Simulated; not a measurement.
# NiTe2 (Melonite): the cost of one run

Computed with an electronic-structure code (DFT PBE+U (U_eff = 6.2 eV on Ni 3d), scalar-relativistic, plane waves, PAW, unless a step's input says otherwise).

The COD entry's cell or inner coordinates are ideal or old and differ from later refinements, so a difference from it is no clean test against experiment.

The runs add the D3(BJ) dispersion term to the functional named.

### 1 Starting point

It takes space group P-3m1 (No. 164, trigonal). The conventional cell has a = 3.858 Å, b = 3.858 Å, c = 5.050 Å, α = 90.00°, β = 90.00°, γ = 120.00°. Around Ni (site symmetry -3m) lie 6 Te at 2.59 Å. Te (site symmetry 3m) has 3 Ni at 2.59 Å as nearest neighbours.

Coordinates:

```xyz
3
Lattice="3.8579 0.0000 0.0001 -1.9289 3.3410 0.0000 0.0001 0.0000 5.0501" Properties=species:S:1:pos:R:3 pbc="T T T"
Ni    0.0000    0.0000    0.0000
Te    0.0000    2.2273    1.3151
Te    1.9290    1.1137    3.7350
```

An earlier run at PBE+U (U_eff = 6.2 eV on Ni 3d) left this cell at 21.697 Å³/atom and 0.02 GPa (8×8×6 mesh).

### 2 Zone-centre phonons by finite displacements

input.yaml reads:

```yaml
crystal:
  lattice:
    - [3.857879898, 4.10217e-05, 5.35566e-05]
    - [-1.9289044231, 3.3409604639, 0.0]
    - [7.32495e-05, 4.22906e-05, 5.0500712567]
  atoms:
    - { symbol: Ni, position: [0.0, 0.0, 0.0], spin: 0.44 }
    - { symbol: Te, position: [0.3333234992, 0.6666617496, 0.2604115012] }
    - { symbol: Te, position: [0.6666765008, 0.3333382504, 0.7395884988] }
basis:
  ecutwfc: 420
  ecutrho_ratio: 4
kpoints:
  mp_grid: { grid: [8, 8, 6] }
hamiltonian:
  xc: pbe
  hubbard: { sites: [{ species: Ni, l: d, u_eff: 6.2 }] }
  dispersion: d3bj
scf:
  occupations: { method: gaussian, width: 0.05 }
  lower_state_search: "off"
output: {}
magnetization:
  spin_polarized: true
phonons:
  method: fd
  eigenvectors: true
  amplitude: 0.01
  supercell: [1, 1, 1]
checkpoint:
  read: start.run
  write: ck
  compress: false
  write_wavefunctions: false
  write_every: 100000
```

It reads its starting density from start.run, saved by an earlier run on this cell.

Command:

```console
$ dft run input.yaml --threads 4 --pin off --max-ram 10240MiB --backend cpu --events-out ev --progress --plain --runs-dir out
```

**Question.** How long does this run take on 4 threads of Arm Neoverse V1, shared host, and how much memory does it need?

About 2 min, with a peak of 1.1 GiB.
